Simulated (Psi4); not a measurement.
**TlI (thallium iodide): BHLYP/def2-TZVPP (core potential)**

What is the vertical singlet–triplet gap of TlI (thallium iodide) at BHLYP/def2-TZVPP (core potential)? 

The calculation is run with Psi4 1.11.

4 further runs of the same task are left out: 4 that didn't finish.

**1. The system as given**

TlI has 2 atoms, charge 0, and is taken as a singlet. SMILES: `[I][Tl]`. The shape is that of a PBE0-D4/def2-TZVP optimisation.

Bond lengths: I1–Tl2 2.841 Å.

**2. Energy and gradient at BHLYP/def2-TZVPP (core potential)**

Contents of job.json:

```json
{
  "schema_name": "qcschema_input",
  "schema_version": 1,
  "molecule": {
    "schema_name": "qcschema_molecule",
    "schema_version": 2,
    "symbols": ["I", "Tl"],
    "geometry": [0.0, 0.0, -0.0158737, 0.0, 0.0, 5.35257366],
    "molecular_charge": 0,
    "molecular_multiplicity": 1,
    "fix_symmetry": "c1"
  },
  "driver": "gradient",
  "model": {
    "method": "bhhlyp",
    "basis": "def2-TZVPP"
  },
  "keywords": {
    "puream": true,
    "e_convergence": 1e-09,
    "d_convergence": 1e-08,
    "scf_type": "pk",
    "dft_radial_points": 99,
    "dft_spherical_points": 590
  }
}
```

On the command line:

```bash
$ psi4 --qcschema job.json -n 1 --memory 2200MB
```

stdout:

```text
[...]
    !!!  WARNING: ECP capability is in beta. Please check occupations closely.  !!!
[...]
  Running in c1 symmetry.
[...]
  Nuclear repulsion =   97.793638419880111
[...]
  Multiplicity = 1
[...]
  Nalpha       = 23
  Nbeta        = 23
[...]
    Number of basis functions: 100
[...]
   @RKS iter   1:  -469.82004511584313   -3.27365e+00   8.56880e-03 ADIIS/DIIS
[...]
   @RKS iter  12:  -470.14029349296447   -3.12639e-12   2.83580e-09 DIIS
[...]
    Orbital Energies [Eh]
    ---------------------
    Doubly Occupied:
       1A     -7.141758     2A     -5.285022     3A     -5.096370
       4A     -5.093781     5A     -5.093781     6A     -3.202753
       7A     -3.202753     8A     -3.197131     9A     -2.011864
      10A     -2.010684    11A     -2.010684    12A     -2.008181
      13A     -2.008179    14A     -0.762670    15A     -0.751562
      16A     -0.751562    17A     -0.746397    18A     -0.746397
      19A     -0.713446    20A     -0.451379    21A     -0.286710
      22A     -0.286710    23A     -0.281596
[...]
  @RKS Final Energy:  -470.14029349296447
   => Energetics <=
    Nuclear Repulsion Energy =             97.7936384198801107
    One-Electron Energy =               -1015.8298891495664975
    Two-Electron Energy =                 467.3663744940220681
    DFT Exchange-Correlation Energy =     -19.4704172573002161
    Empirical Dispersion Energy =           0.0000000000000000
    VV10 Nonlocal Energy =                  0.0000000000000000
    Total Energy =                       -470.1402934929644744
[...]
 Multipole Moments:
 ------------------------------------------------------------------------------------
     Multipole            Electronic (a.u.)      Nuclear  (a.u.)        Total (a.u.)
 ------------------------------------------------------------------------------------
 L = 1.  Multiply by 2.5417464519 to convert [e a0] to [Debye]
 Dipole X            :          0.0000003            0.0000000            0.0000003
 Dipole Y            :         -0.0000001            0.0000000           -0.0000001
 Dipole Z            :         41.6451649          -39.7825265            1.8626384
 Magnitude           :                                                    1.8626384
[...]
  -Total Gradient:
     Atom            X                  Y                   Z
    ------   -----------------  -----------------  -----------------
       1       -0.000000001358     0.000000000229     0.002407671966
       2        0.000000001359    -0.000000000229    -0.002393379879
[...]
```

The result, in JSON:

```text
{
 "driver": "gradient",
 "model": {
  "method": "bhhlyp",
  "basis": "def2-TZVPP"
 },
 "success": true,
 "return_result": [-1.3584188541866769e-09, 2.2927794062059565e-10, 0.0024076719662401436, 1.3593396697895245e-09, -2.2940571868051374e-10, -0.0023933798790062577],
 "properties": {
  "calcinfo_nbasis": 100,
  "calcinfo_nmo": 100,
  "calcinfo_nalpha": 23,
  "calcinfo_nbeta": 23,
  "calcinfo_natom": 2,
  "nuclear_repulsion_energy": 97.79363841988011,
  "return_energy": -470.1402934929645,
  "return_gradient": [-1.3584188541866769e-09, 2.2927794062059565e-10, 0.0024076719662401436, 1.3593396697895245e-09, -2.2940571868051374e-10, -0.0023933798790062577],
  "scf_one_electron_energy": -1015.8298891495665,
  "scf_two_electron_energy": 467.36637449402207,
  "scf_xc_energy": -19.470417257300216,
  "scf_dipole_moment": [3.3272601382381623e-07, -5.6661601206410365e-08, 1.86263835806335],
  "scf_total_energy": -470.1402934929645,
  "scf_total_gradient": [-1.3584188541866769e-09, 2.2927794062059565e-10, 0.0024076719662401436, 1.3593396697895245e-09, -2.2940571868051374e-10, -0.0023933798790062577],
  "scf_iterations": 12
 }
}
```

Run time: 24 s. Hardware: 1 thread of Intel Xeon Platinum 8259CL at 2.50GHz (Skylake/Cascade Lake), shared host; peak memory 0.64 GiB.

**3. The triplet**

Contents of job.py:

```python
import psi4

psi4.set_memory('2200 MB')
psi4.set_num_threads(1)
psi4.set_output_file('psi4.out', False)

geom = psi4.geometry("""
0 3
I
Tl 1 2.84086
symmetry c1
no_reorient
no_com
""")

psi4.set_options({
    'reference': 'uks',
    'puream': True,
    'e_convergence': 1e-09,
    'd_convergence': 1e-08,
    'scf_type': 'pk',
    'dft_radial_points': 99,
    'dft_spherical_points': 590,
    'maxiter': 100,
})

result, w = psi4.gradient("bhhlyp/def2-TZVPP", return_wfn=True)
print('gradient / Eh bohr^-1')
print(result.np.round(6))
print(f'energy = {w.energy():.10f} Eh')
```

On the command line:

```bash
$ python job.py
```

psi4.out:

```text
[...]
    !!!  WARNING: ECP capability is in beta. Please check occupations closely.  !!!
[...]
  Running in c1 symmetry.
[...]
  Nuclear repulsion =   97.793638405887648
[...]
  Multiplicity = 3
[...]
  Nalpha       = 24
  Nbeta        = 22
[...]
    Number of basis functions: 100
[...]
   @UKS iter   1:  -469.74708233779251   -3.14787e+00   7.85769e-03 ADIIS/DIIS
[...]
   @UKS iter  20:  -470.01316221760862   -2.28511e-11   5.12730e-09 DIIS
[...]
   @S^2 Observed:                2.012339971E+00
[...]
    Orbital Energies [Eh]
    ---------------------
    Alpha Occupied:
       1A     -7.214837     2A     -5.276770     3A     -5.179125
       4A     -5.162079     5A     -5.161415     6A     -3.195058
       7A     -3.194197     8A     -3.186428     9A     -2.092317
      10A     -2.087549    11A     -2.086913    12A     -2.072871
      13A     -2.072864    14A     -0.812657    15A     -0.745740
      16A     -0.742413    17A     -0.737560    18A     -0.735547
      19A     -0.732531    20A     -0.479030    21A     -0.346288
      22A     -0.343272    23A     -0.342487    24A     -0.154922
    Alpha Virtual:
      25A     -0.047275    26A     -0.004317    27A      0.091829
[...]
  @UKS Final Energy:  -470.01316221760862
   => Energetics <=
    Nuclear Repulsion Energy =             97.7936384058876484
    One-Electron Energy =               -1014.2767573268702108
    Two-Electron Energy =                 465.9105966896435120
    DFT Exchange-Correlation Energy =     -19.4406399862696020
    Empirical Dispersion Energy =           0.0000000000000000
    VV10 Nonlocal Energy =                  0.0000000000000000
    Total Energy =                       -470.0131622176086239
[...]
 Multipole Moments:
 ------------------------------------------------------------------------------------
     Multipole            Electronic (a.u.)      Nuclear  (a.u.)        Total (a.u.)
 ------------------------------------------------------------------------------------
 L = 1.  Multiply by 2.5417464519 to convert [e a0] to [Debye]
 Dipole X            :          0.0000005            0.0000000            0.0000005
 Dipole Y            :          0.0000005            0.0000000            0.0000005
 Dipole Z            :         39.9549040          -39.7825265            0.1723775
 Magnitude           :                                                    0.1723775
[...]
  -Total Gradient:
     Atom            X                  Y                   Z
    ------   -----------------  -----------------  -----------------
       1        0.000000014720     0.000000066682     0.010070017156
       2       -0.000000014719    -0.000000066685    -0.010054199170
[...]
```

On the terminal:

```text
gradient / Eh bohr^-1
[[ 0.        0.        0.01007 ]
 [-0.       -0.       -0.010054]]
energy = -470.0131622176 Eh
```

Wall time 31 s (1 thread of Intel Xeon Platinum 8259CL at 2.50GHz (Skylake/Cascade Lake), shared host); peak memory 0.64 GiB.

**4. What came out**

At BHLYP/def2-TZVPP (core potential):

```
                                        quantity          value
                           singlet: total energy  -470.14029 Eh
                          singlet: dipole moment         4.73 D
                            singlet: HOMO energy       -7.66 eV
                            singlet: LUMO energy       -1.36 eV
                          singlet: HOMO–LUMO gap        6.30 eV
               singlet: largest force on an atom     0.124 eV/Å
                           triplet: total energy  -470.01316 Eh
                          triplet: dipole moment         0.44 D
     triplet: HOMO energy (highest over α and β)       -4.22 eV
                                   triplet: ⟨S²⟩          2.012
               triplet: largest force on an atom     0.518 eV/Å
vertical energy of the triplet above the singlet       3.459 eV
```

What this shows: At this shape the triplet lies 3.46 eV (334 kJ/mol) above the singlet.
